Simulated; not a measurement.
# Cs4Si: one candidate of a structure search, part 2 of 3

Where does this trial cell of Cs4Si go when cell and atoms are let free?

DFT PBE, scalar-relativistic, plane waves, PAW. The steps go on from the part before.

### 3 Rough relaxation on the coarse mesh

Contents of input.yaml:

```yaml
crystal:
  lattice:
    - [5.91246016, 0.0, 0.0]
    - [-2.95623008, 5.1203407, 0.0]
    - [0.0, 0.0, 8.7485305]
  atoms:
    - { symbol: Cs, position: [0.33333333, 0.66666667, 0.20946745] }
    - { symbol: Cs, position: [0.33333333, 0.66666667, 0.79053255] }
    - { symbol: Cs, position: [0.66666667, 0.33333333, 0.79053255] }
    - { symbol: Cs, position: [0.66666667, 0.33333333, 0.20946745] }
    - { symbol: Si, position: [0.0, 0.0, 0.0] }
basis:
  ecutwfc: 420
kpoints:
  mp_grid: { grid: [3, 3, 2] }
hamiltonian:
  xc: pbe
scf:
  occupations: { method: gaussian, width: 0.1 }
  lower_state_search: "off"
output:
  forces: true
  stress: true
  eigenvalues: true
relax:
  adjacent_minimum: "off"
  f_tol: 0.04
  max_steps: 70
  cell: { stress_tol: 0.4 }
```

Run with:

```sh
dft run input.yaml --threads 1 --pin off --max-ram 2048MiB --backend cpu --events-out ev --progress --plain --runs-dir out
```

The log of the run:

```text
Warning: RAYON_NUM_THREADS=1 ignored (pool sized by the plan → 1); use --threads N
Engine: dft, aarch64-unknown-linux-gnu
Pseudopotentials: kind: paw
Pseudopotential: Cs, paw, valence charge 9, recommended cutoff 420 eV (normal), Cs.paw
Pseudopotential: Si, paw, valence charge 4, recommended cutoff 420 eV (normal), Si.paw
Functional definition: PBE
  parameter kappa = 0.804
  parameter beta = 0.06672455060314922
  exchange = pbe_x(kappa = kappa, mu = beta*pi^2/3)
  correlation = pbe_c(beta = beta)
Crystal: 5 atoms, lattice volume = 264.851 Å³
Basis set: ecut = 420 eV, 5129 PW (Γ), exchange–correlation on 80×80×120 points (8 copies of the dense FFT grid, shifted against one another)
Bands: 25, of which v1, the nominal top of the filled ones, is band 20 counted from 1 (19 counted from 0)
Symmetry: 24 space group operations
Space group: P6/mmm (ITA 191), of the structure as read, at distance tolerance 6.4e-5 Å
k-points: 6 of 18
Non-local potential: Cs, projectors of the file, l = 0: 3, l = 1: 2, l = 2: 2, l = 3: 2
Non-local potential: Si, projectors of the file, l = 0: 2, l = 1: 2, l = 2: 2
PAW form: soft (Blöchl's): semilocal exchange-correlation on the pseudo side does not see the compensation charge
PAW one-centre angular grid: Cs, 194 points (default); XC on 64 Gauss nodes
PAW one-centre angular grid: Si, 110 points (default); XC on 64 Gauss nodes
Initial density: superposition of atomic densities (neutral atoms: chi_scale 0, normalization atom), corrected by the library's trained network
Initial wavefunctions: pseudopotential atomic-orbital guess
Functional: x = pbe(κ = 0.804, μ = 0.2195149727645171), c = pbe(β = 0.06672455060314922)
SCF iter   1: F=—  HF=-23316.285944 eV  |F-HF|=—  |Δ(HF+E_count)|=         —  Δρ=3.53e-3  dr2=1.48e-1  ethr=1.77e-3  ⟨swp⟩=10.7  Hψ=963  notcnv=0
preconditioner: auto → LDOS  [insulator: Δε(μ)=0.115 eV  Ē_g=9.523 eV  σ=0.100 eV  W_gap=0.51  n_scr=34 (ndim 8)  ℏωp=12.9 eV  f_vac=0.019  D(μ)=4.50/eV (n_scr^D=22)  ε∞_Penn≈2.8  β→1.0]
SCF iter   2: F=—  HF=-23316.275293 eV  |F-HF|=—  |Δ(HF+E_count)|=   1.07e-2  Δρ=1.20e-3  dr2=2.65e-2  ethr=3.70e-4  ⟨swp⟩=2.5  Hψ=265  notcnv=0  defer=2
preconditioner: auto → Resta (q_TF=auto, 1.991 Å⁻¹)  ε∞=2.9  [insulator: Δε(μ)=0.372 eV  Ē_g=9.469 eV  σ=0.100 eV  W_gap=0.57  n_scr=34 (ndim 8)  ℏωp=12.9 eV  f_vac=0.000  D(μ)=5.34/eV (n_scr^D=34)  ε∞_Penn≈2.9  β→0.5]
SCF iter   3: F=—  HF=-23316.273272 eV  |F-HF|=—  |Δ(HF+E_count)|=   2.02e-3  Δρ=5.55e-4  dr2=2.43e-3  ethr=6.63e-5  ⟨swp⟩=2.7  Hψ=243  notcnv=0  defer=2
SCF iter   4: F=—  HF=-23316.273797 eV  |F-HF|=—  |Δ(HF+E_count)|=   5.25e-4  Δρ=1.81e-4  dr2=2.77e-4  ethr=6.09e-6  ⟨swp⟩=2.0  Hψ=203  notcnv=0  defer=2
SCF iter   5: F=—  HF=-23316.273910 eV  |F-HF|=—  |Δ(HF+E_count)|=   1.13e-4  Δρ=3.96e-5  dr2=1.88e-5  ethr=6.92e-7  ⟨swp⟩=2.2  Hψ=230  notcnv=0  defer=2
SCF iter   6: F=—  HF=-23316.273909 eV  |F-HF|=—  |Δ(HF+E_count)|=   1.01e-6  Δρ=2.68e-5  dr2=1.12e-5  ethr=4.71e-8  ⟨swp⟩=2.8  Hψ=231  notcnv=0  defer=2
SCF iter   7: F=—  HF=-23316.273909 eV  |F-HF|=—  |Δ(HF+E_count)|=   4.72e-7  Δρ=4.84e-6  dr2=1.61e-7  ethr=2.79e-8  ⟨swp⟩=2.0  Hψ=164  notcnv=0  defer=2
SCF iter   8: F=-23316.273909 eV  HF=-23316.273909 eV  |F-HF|=2.41e-9  |Δ(HF+E_count)|=   8.62e-8  Δρ=8.08e-7  dr2=3.20e-9  ethr=2.50e-10  ⟨swp⟩=9.5  Hψ=770  notcnv=0
SCF 1 converged in 8 iterations: F = -23316.273909 eV  dr2 = 3.20e-9
relax step   1: F+E_penalty+E_count = -23316.27390904 eV  Δ(F+E_penalty+E_count) = +0.000e0 eV  max|allowed force component| = 2.533e-1 eV/Å  Δτ_max = 0.0000 Å  P = +2.320 GPa  Ω = 264.851 Å³  (8 SCF iters, dr2 threshold 1.00e-7 eV, accepted)
Crystal: 5 atoms, lattice volume = 284.954 Å³
Basis set: ecut = 420 eV, 5507 PW (Γ), exchange–correlation on 80×80×120 points (8 copies of the dense FFT grid, shifted against one another)
Initial density: handed on by an earlier stage of this run
Initial wavefunctions: those handed on with the density
iter 1 solved again at ethr=5.01e-4 eV; its pass at ethr=3.10e-3 eV (dr2=2.01e-1 eV) is discarded
SCF iter   1: F=—  HF=-23316.563841 eV  |F-HF|=—  |Δ(HF+E_count)|=         —  Δρ=2.80e-3  dr2=2.05e-1  ethr=5.01e-4  ⟨swp⟩=1.0  Hψ=909  notcnv=0
preconditioner: auto → Kerker (q_TF=auto, 1.967 Å⁻¹)  [metal: Δε(μ)=0.093 eV  Ē_g=9.468 eV  σ=0.100 eV  W_gap=0.43  n_scr=34 (ndim 8)  ℏωp=12.4 eV  f_vac=0.000  D(μ)=4.79/eV (n_scr^D=22)]
SCF iter   2: F=—  HF=-23316.545879 eV  |F-HF|=—  |Δ(HF+E_count)|=   1.80e-2  Δρ=9.83e-4  dr2=2.44e-2  ethr=5.01e-4  ⟨swp⟩=1.0  Hψ=150  notcnv=0
preconditioner: auto → Resta (q_TF=auto, 1.967 Å⁻¹)  ε∞=2.7  [insulator: Δε(μ)=0.283 eV  Ē_g=9.419 eV  σ=0.100 eV  W_gap=0.56  n_scr=34 (ndim 8)  ℏωp=12.4 eV  f_vac=0.000  D(μ)=5.09/eV (n_scr^D=22)  ε∞_Penn≈2.7]
SCF iter   3: F=—  HF=-23316.544057 eV  |F-HF|=—  |Δ(HF+E_count)|=   1.82e-3  Δρ=4.28e-4  dr2=1.20e-3  ethr=6.11e-5  ⟨swp⟩=1.7  Hψ=158  notcnv=0
SCF iter   4: F=—  HF=-23316.544096 eV  |F-HF|=—  |Δ(HF+E_count)|=   3.96e-5  Δρ=1.92e-4  dr2=8.12e-4  ethr=2.99e-6  ⟨swp⟩=2.7  Hψ=260  notcnv=0
SCF iter   5: F=—  HF=-23316.544038 eV  |F-HF|=—  |Δ(HF+E_count)|=   5.79e-5  Δρ=2.88e-5  dr2=6.10e-6  ethr=2.03e-6  ⟨swp⟩=2.0  Hψ=168  notcnv=0
SCF iter   6: F=—  HF=-23316.544045 eV  |F-HF|=—  |Δ(HF+E_count)|=   7.06e-6  Δρ=1.14e-5  dr2=1.62e-6  ethr=1.25e-9  ⟨swp⟩=10.0  Hψ=839  notcnv=0
SCF iter   7: F=-23316.544045 eV  HF=-23316.544046 eV  |F-HF|=1.99e-7  |Δ(HF+E_count)|=   1.19e-7  Δρ=4.53e-6  dr2=2.82e-7  ethr=1.25e-9  ⟨swp⟩=6.2  Hψ=617  notcnv=0
SCF 2 converged in 7 iterations: F = -23316.544045 eV  dr2 = 2.82e-7
relax step   2: F+E_penalty+E_count = -23316.54404536 eV  Δ(F+E_penalty+E_count) = -2.701e-1 eV  max|allowed force component| = 9.058e-2 eV/Å  Δτ_max = 0.0413 Å  P = +1.149 GPa  Ω = 284.954 Å³  energy of the carried Pulay correction = -1.999e-4 eV  (7 SCF iters, dr2 threshold 5.00e-7 eV, accepted)
Crystal: 5 atoms, lattice volume = 315.798 Å³
Basis set: ecut = 420 eV, 6163 PW (Γ), exchange–correlation on 80×80×120 points (8 copies of the dense FFT grid, shifted against one another)
iter 1 solved again at ethr=1.29e-4 eV; its pass at ethr=3.10e-3 eV (dr2=5.15e-2 eV) is discarded
SCF iter   1: F=—  HF=-23316.675812 eV  |F-HF|=—  |Δ(HF+E_count)|=         —  Δρ=1.69e-3  dr2=5.44e-2  ethr=1.29e-4  ⟨swp⟩=1.7  Hψ=989  notcnv=0
preconditioner: auto → LDOS  [metal: Δε(μ)=0.085 eV  Ē_g=9.456 eV  σ=0.100 eV  W_gap=0.45  n_scr=34 (ndim 8)  ℏωp=11.8 eV  f_vac=0.025  D(μ)=4.60/eV (n_scr^D=22)  β→1.0]
SCF iter   2: F=—  HF=-23316.672169 eV  |F-HF|=—  |Δ(HF+E_count)|=   3.64e-3  Δρ=4.60e-4  dr2=1.13e-3  ethr=1.29e-4  ⟨swp⟩=2.0  Hψ=169  notcnv=0
SCF iter   3: F=—  HF=-23316.672471 eV  |F-HF|=—  |Δ(HF+E_count)|=   3.01e-4  Δρ=1.63e-4  dr2=6.79e-4  ethr=2.83e-6  ⟨swp⟩=2.0  Hψ=271  notcnv=0
SCF iter   4: F=—  HF=-23316.672445 eV  |F-HF|=—  |Δ(HF+E_count)|=   2.58e-5  Δρ=1.02e-4  dr2=6.99e-5  ethr=1.70e-6  ⟨swp⟩=2.5  Hψ=235  notcnv=0
SCF iter   5: F=—  HF=-23316.672434 eV  |F-HF|=—  |Δ(HF+E_count)|=   1.13e-5  Δρ=3.15e-5  dr2=8.04e-6  ethr=1.75e-7  ⟨swp⟩=2.3  Hψ=249  notcnv=0
SCF iter   6: F=-23316.672433 eV  HF=-23316.672433 eV  |F-HF|=3.43e-9  |Δ(HF+E_count)|=   4.26e-7  Δρ=5.40e-6  dr2=2.11e-7  ethr=1.25e-9  ⟨swp⟩=5.8  Hψ=836  notcnv=0
SCF 3 converged in 6 iterations: F = -23316.672433 eV  dr2 = 2.11e-7
relax step   3: F+E_penalty+E_count = -23316.67243344 eV  Δ(F+E_penalty+E_count) = -1.284e-1 eV  max|allowed force component| = 7.575e-2 eV/Å  Δτ_max = 0.0395 Å  P = +0.368 GPa  Ω = 315.798 Å³  energy of the carried Pulay correction = -4.797e-4 eV  (6 SCF iters, dr2 threshold 5.00e-7 eV, accepted)
Crystal: 5 atoms, lattice volume = 339.137 Å³
Basis set: ecut = 420 eV, 6655 PW (Γ), exchange–correlation on 80×80×120 points (8 copies of the dense FFT grid, shifted against one another)
iter 1 solved again at ethr=1.69e-3 eV; its pass at ethr=3.10e-3 eV (dr2=6.77e-1 eV) is discarded
SCF iter   1: F=—  HF=-23316.723197 eV  |F-HF|=—  |Δ(HF+E_count)|=         —  Δρ=4.05e-3  dr2=6.81e-1  ethr=1.69e-3  ⟨swp⟩=1.0  Hψ=937  notcnv=0
preconditioner: auto → LDOS  [metal: Δε(μ)=0.073 eV  Ē_g=9.439 eV  σ=0.100 eV  W_gap=0.39  n_scr=34 (ndim 8)  ℏωp=11.4 eV  f_vac=0.025  D(μ)=5.73/eV (n_scr^D=34)  β→1.0]
SCF iter   2: F=—  HF=-23316.664594 eV  |F-HF|=—  |Δ(HF+E_count)|=   5.86e-2  Δρ=1.54e-3  dr2=1.51e-2  ethr=1.69e-3  ⟨swp⟩=2.2  Hψ=171  notcnv=0
SCF iter   3: F=—  HF=-23316.666535 eV  |F-HF|=—  |Δ(HF+E_count)|=   1.94e-3  Δρ=5.97e-4  dr2=8.67e-3  ethr=3.78e-5  ⟨swp⟩=2.5  Hψ=274  notcnv=0
SCF iter   4: F=—  HF=-23316.665983 eV  |F-HF|=—  |Δ(HF+E_count)|=   5.52e-4  Δρ=2.45e-4  dr2=2.08e-3  ethr=2.17e-5  ⟨swp⟩=1.0  Hψ=150  notcnv=0
SCF iter   5: F=—  HF=-23316.665869 eV  |F-HF|=—  |Δ(HF+E_count)|=   1.15e-4  Δρ=7.11e-5  dr2=1.90e-4  ethr=5.21e-6  ⟨swp⟩=1.7  Hψ=154  notcnv=0
SCF iter   6: F=—  HF=-23316.665861 eV  |F-HF|=—  |Δ(HF+E_count)|=   7.43e-6  Δρ=1.19e-5  dr2=5.36e-6  ethr=4.76e-7  ⟨swp⟩=2.0  Hψ=164  notcnv=0
SCF iter   7: F=-23316.665862 eV  HF=-23316.665862 eV  |F-HF|=7.50e-9  |Δ(HF+E_count)|=   9.63e-7  Δρ=4.48e-6  dr2=9.92e-8  ethr=1.25e-9  ⟨swp⟩=8.0  Hψ=842  notcnv=0
SCF 4 converged in 7 iterations: F = -23316.665862 eV  dr2 = 9.92e-8
relax step   4: F+E_penalty+E_count = -23316.66586222 eV  Δ(F+E_penalty+E_count) = +6.571e-3 eV  max|allowed force component| = 1.590e-1 eV/Å  Δτ_max = 0.0581 Å  P = -0.114 GPa  Ω = 339.137 Å³  energy of the carried Pulay correction = -6.727e-4 eV  (7 SCF iters, dr2 threshold 5.00e-7 eV, rejected (line search))
Crystal: 5 atoms, lattice volume = 329.940 Å³
Basis set: ecut = 420 eV, 6499 PW (Γ), exchange–correlation on 80×80×120 points (8 copies of the dense FFT grid, shifted against one another)
iter 1 solved again at ethr=2.81e-4 eV; its pass at ethr=3.10e-3 eV (dr2=1.12e-1 eV) is discarded
SCF iter   1: F=—  HF=-23316.707969 eV  |F-HF|=—  |Δ(HF+E_count)|=         —  Δρ=1.70e-3  dr2=1.06e-1  ethr=2.81e-4  ⟨swp⟩=1.0  Hψ=910  notcnv=0
preconditioner: auto → LDOS  [insulator: Δε(μ)=0.282 eV  Ē_g=9.468 eV  σ=0.100 eV  W_gap=0.82  n_scr=34 (ndim 8)  ℏωp=11.6 eV  f_vac=0.015  D(μ)=2.67/eV (n_scr^D=8)  ε∞_Penn≈2.5  β→1.0]
SCF iter   2: F=—  HF=-23316.761702 eV  |F-HF|=—  |Δ(HF+E_count)|=   5.37e-2  Δρ=4.01e-3  dr2=6.90e-1  ethr=2.66e-4  ⟨swp⟩=3.0  Hψ=294  notcnv=0  recentre
SCF iter   3: F=—  HF=-23316.694548 eV  |F-HF|=—  |Δ(HF+E_count)|=   6.72e-2  Δρ=4.23e-4  dr2=4.75e-3  ethr=2.66e-4  ⟨swp⟩=2.7  Hψ=298  notcnv=0  defer=1
SCF iter   4: F=—  HF=-23316.694291 eV  |F-HF|=—  |Δ(HF+E_count)|=   2.57e-4  Δρ=2.23e-4  dr2=1.40e-3  ethr=1.19e-5  ⟨swp⟩=2.2  Hψ=192  notcnv=0  defer=1
SCF iter   5: F=—  HF=-23316.694151 eV  |F-HF|=—  |Δ(HF+E_count)|=   1.39e-4  Δρ=7.67e-5  dr2=2.63e-4  ethr=3.50e-6  ⟨swp⟩=1.3  Hψ=169  notcnv=0  defer=1
SCF iter   6: F=—  HF=-23316.694130 eV  |F-HF|=—  |Δ(HF+E_count)|=   2.18e-5  Δρ=2.87e-5  dr2=3.28e-5  ethr=6.57e-7  ⟨swp⟩=1.0  Hψ=149  notcnv=0  defer=1
SCF iter   7: F=—  HF=-23316.694118 eV  |F-HF|=—  |Δ(HF+E_count)|=   1.20e-5  Δρ=7.78e-6  dr2=2.00e-6  ethr=8.20e-8  ⟨swp⟩=2.0  Hψ=160  notcnv=0  defer=1
SCF iter   8: F=—  HF=-23316.694138 eV  |F-HF|=—  |Δ(HF+E_count)|=   2.00e-5  Δρ=2.69e-6  dr2=1.30e-7  ethr=4.99e-9  ⟨swp⟩=2.2  Hψ=251  notcnv=0  defer=1
SCF iter   9: F=-23316.694138 eV  HF=-23316.694138 eV  |F-HF|=3.31e-10  |Δ(HF+E_count)|=   1.13e-8  Δρ=3.42e-7  dr2=1.25e-9  ethr=8.00e-12  ⟨swp⟩=6.3  Hψ=811  notcnv=0
SCF 5 converged in 9 iterations: F = -23316.694138 eV  dr2 = 1.25e-9
relax step   5: F+E_penalty+E_count = -23316.69413756 eV  Δ(F+E_penalty+E_count) = -2.170e-2 eV  max|allowed force component| = 5.879e-3 eV/Å  Δτ_max = 0.0069 Å  P = +0.090 GPa  Ω = 329.940 Å³  energy of the carried Pulay correction = -5.985e-4 eV  (9 SCF iters, accepted)
Basis set: ecut = 420 eV, 6499 PW (Γ), exchange–correlation on 90×90×128 points (8 copies of the dense FFT grid, shifted against one another)
Initial wavefunctions: pseudopotential atomic-orbital guess (no wavefunctions were taken with the density)
iter 1 solved again at ethr=2.78e-6 eV; its pass at ethr=3.10e-3 eV (dr2=1.11e-3 eV) is discarded
SCF iter   1: F=—  HF=-23316.696863 eV  |F-HF|=—  |Δ(HF+E_count)|=         —  Δρ=6.56e-5  dr2=2.48e-6  ethr=2.78e-6  ⟨swp⟩=4.2  Hψ=1250  notcnv=0
eigensolver tolerance schedule: the retry pair's looser diagonalisation over-reported the residual by 447.62 of it (diagonalisation noise at 0.67 of the residual, at the tolerance the schedule requests for it); recorded, not acted on — ethr = c·dr2/N_el stays at c = 1.0e-1
preconditioner: auto → LDOS  [insulator: Δε(μ)=0.172 eV  Ē_g=9.441 eV  σ=0.100 eV  W_gap=0.72  n_scr=34 (ndim 8)  ℏωp=11.6 eV  f_vac=0.022  D(μ)=2.99/eV (n_scr^D=8)  ε∞_Penn≈2.5  β→1.0]
SCF iter   2: F=—  HF=-23316.696888 eV  |F-HF|=—  |Δ(HF+E_count)|=   2.48e-5  Δρ=4.93e-6  dr2=3.36e-7  ethr=6.19e-9  ⟨swp⟩=3.0  Hψ=299  notcnv=0
SCF iter   3: F=—  HF=-23316.696888 eV  |F-HF|=—  |Δ(HF+E_count)|=   1.09e-7  Δρ=2.78e-6  dr2=2.64e-7  ethr=8.40e-10  ⟨swp⟩=2.2  Hψ=237  notcnv=0
SCF iter   4: F=—  HF=-23316.696888 eV  |F-HF|=—  |Δ(HF+E_count)|=   2.94e-8  Δρ=5.06e-7  dr2=6.89e-9  ethr=6.60e-10  ⟨swp⟩=2.0  Hψ=212  notcnv=0
SCF iter   5: F=-23316.696888 eV  HF=-23316.696888 eV  |F-HF|=3.31e-10  |Δ(HF+E_count)|=  3.20e-10  Δρ=1.41e-7  dr2=4.77e-10  ethr=8.00e-12  ⟨swp⟩=8.7  Hψ=689  notcnv=0
SCF 6 converged in 5 iterations: F = -23316.696888 eV  dr2 = 4.77e-10
relax step   6: F+E_penalty+E_count = -23316.69688818 eV  Δ(F+E_penalty+E_count) = -2.751e-3 eV  max|allowed force component| = 6.008e-3 eV/Å  Δτ_max = 0.0000 Å  P = +0.105 GPa  Ω = 329.940 Å³  stress off target by 1.06e-1 GPa  SCF on the basis re-selected at this cell (its energy is not comparable with the rows above)  (5 SCF iters)
basis re-selected at this cell: Δ(F+E_penalty+E_count) = -2.751e-3 eV, ΔP = +0.015 GPa vs the last step (what re-selecting the basis moved, of the pressure what is left beyond the Pulay correction that the steps carried, after the strain that the cell walked since its last selection, with what the two solves' SCF thresholds leave and, on support functions, any second-order correction that the steps lacked; it is no measure of the basis error at this ecutwfc). The dense FFT grid was sized anew with the basis: this SCF ran on 45×45×64 points, the steps before it on 40×40×60, so part of this shift can come from that change (see relax.cell in the input reference). This SCF's stress stands 1.06e-1 GPa from its target on what of the cell is left free (relax.cell.stress_tol is 4.00e-1 GPa) and its largest allowed force component is 6.01e-3 eV/Å (relax.f_tol is 4.00e-2 eV/Å): within both
SCF converged after 5 iterations
Free energy (F): -23316.696888 eV
Harris-Foulkes:  -23316.696888 eV  (|F-HF|=3.31e-10)
Internal energy: -23316.681906 eV  (E = F + TS)
E sigma→0 (E₀):  -23316.689397 eV
Entropy (-TS):   -0.014982 eV (-2.996 meV/atom)
Fermi energy:    3.963043 eV
--- Per-component energies (eV) ---
  E_band       = -296.397471
  E_kinetic    = 604.645365
  E_local      = -1613.617427  (includes V_loc(G=0)·N_el)
  E_nonlocal   = 146.081079
  E_hartree    = 599.698799
  E_xc         = -748.983437
  E_vxc        = -548.103012  (∫ρ·V_xc dr)
  E_paw        = -20778.982222  (= ΣΔE_a)
  E_vpaw       = -84.800632  (= ΣTr[D̂ρ^β])
  E_aug_tail   = 0.000002  (compensation charges beyond the density's cutoff)
  E_ewald      = -1525.524066
  E_smearing   = -0.014982  (= −TS)
  E_closure    = -0.000000  (closes the sum)
  Σ components = -23316.696888   (vs F -23316.696888, Δ=0.00e0)
--- Forces (eV/Å), atoms counted from 1 ---
  atom   1  Cs     0.00000000     0.00000000    -0.00600757
  atom   2  Cs     0.00000000     0.00000000     0.00600757
  atom   3  Cs     0.00000000    -0.00000000     0.00600757
  atom   4  Cs     0.00000000    -0.00000000    -0.00600757
  atom   5  Si     0.00000000     0.00000000     0.00000000
  max |Σ_I F_I| component: 4.63e-18 eV/Å
--- Stress (GPa, compression-positive) ---
        0.105917      -0.000000       0.000000
       -0.000000       0.105917       0.000000
        0.000000       0.000000       0.102805
  P = ⅓ Tr σ = 0.1049 GPa (1.049 kbar)
--- Band table (eV; the first three rows and the last of 6) ---
  k-point 0: bands = ["-19.8673", "-19.8062", "-19.5623", "-19.5060", "-7.1325", "-7.1325", "-7.0648", "-7.0381", "-7.0381", "-6.6340", "-6.3978", "-6.0666", "-6.0437", "-6.0437", "-5.9682", "-5.9682", "-1.7066", "3.1561", "3.3624", "3.9099", "3.9099", "5.0804", "5.0804", "5.4954", "6.3882"]
  k-point 1: bands = ["-19.8658", "-19.8078", "-19.5611", "-19.5072", "-7.1273", "-7.1273", "-7.0436", "-7.0436", "-7.0166", "-6.6013", "-6.4593", "-6.1060", "-6.0404", "-6.0404", "-5.9717", "-5.9717", "-1.6997", "2.8921", "3.9120", "3.9120", "4.3368", "4.8882", "5.4378", "5.4378", "5.9651"]
  k-point 2: bands = ["-19.8052", "-19.7450", "-19.6292", "-19.5718", "-7.2140", "-7.1136", "-6.9829", "-6.9724", "-6.8790", "-6.7272", "-6.3310", "-6.2224", "-6.1415", "-6.1374", "-5.9287", "-5.8621", "-1.6348", "3.1188", "3.6839", "3.8293", "4.1535", "4.6582", "5.2217", "5.3230", "5.6796"]
  k-point 5: bands = ["-19.7170", "-19.7170", "-19.6610", "-19.6610", "-7.3006", "-7.1988", "-6.8117", "-6.8117", "-6.5968", "-6.5968", "-6.5220", "-6.5220", "-6.2836", "-6.2836", "-5.8215", "-5.7659", "-1.6395", "3.6196", "3.6929", "3.6929", "4.7523", "4.7523", "4.8432", "4.9627", "5.9555"]
--- Relaxed structure (5 steps of the walk, 4 accepted, 1 SCFs on fresh bases) ---
  F+E_penalty+E_count = -23316.69688818 eV   max|allowed force component| = 6.008e-3 eV/Å   (the final SCF, on the basis selected at the relaxed cell)
  cell:  # Å, volume = 329.9404 Å³
    - [6.411835401256848, 0.0, 0.0]
    - [-3.205917700628424, 5.55281234237282, 0.0]
    - [0.0, 0.0, 9.267021522549856]
  atoms:
    - { symbol: Cs, position: [0.33333333333333326, 0.6666666666666665, 0.21046411698948175] }
    - { symbol: Cs, position: [0.33333333333333326, 0.6666666666666665, 0.7895358830105184] }
    - { symbol: Cs, position: [0.6666666666666665, 0.33333333333333326, 0.7895358830105184] }
    - { symbol: Cs, position: [0.6666666666666665, 0.33333333333333326, 0.21046411698948175] }
    - { symbol: Si, position: [1.387056422698218e-34, -2.9463764461667866e-35, 0.0] }
```

Run time: 17 s. Hardware: 1 thread of Arm Neoverse V2, shared host; peak memory 0.49 GiB.

The steps of the relaxation:

```csv
step,energy from step 1 (eV/cell),largest force component (eV/Å),pressure (GPa),volume (Å³)
1,0.0000,0.2533,2.32,264.85
2,-0.2701,0.0906,1.15,284.95
3,-0.3985,0.0757,0.37,315.80
4,-0.3920,0.1590,-0.11,339.14
5,-0.4202,0.0059,0.09,329.94
6,-0.4230,0.0060,0.10,329.94
```

Step 1 is the start. Step 6 repeats the geometry before it on a plane-wave basis chosen anew for that cell, so its energy need not be comparable with the rows above. Step 4 was tried and not accepted.

|  | before | after | change |
| --- | --- | --- | --- |
| a (Å) | 5.912 | 6.412 | +8.4 % |
| b (Å) | 5.912 | 6.412 | +8.4 % |
| c (Å) | 8.749 | 9.267 | +5.9 % |
| volume (Å³/atom) | 52.97 | 65.99 | +24.6 % |
| shortest distance (Å) | 3.414 | 3.702 | +8.4 % |
| space group (0.01 Å) | P6/mmm | P6/mmm | same |

The run keeps the 24 symmetry operations of the start, so it could not have lowered the symmetry.

(Part 2 of 3 ends here.)
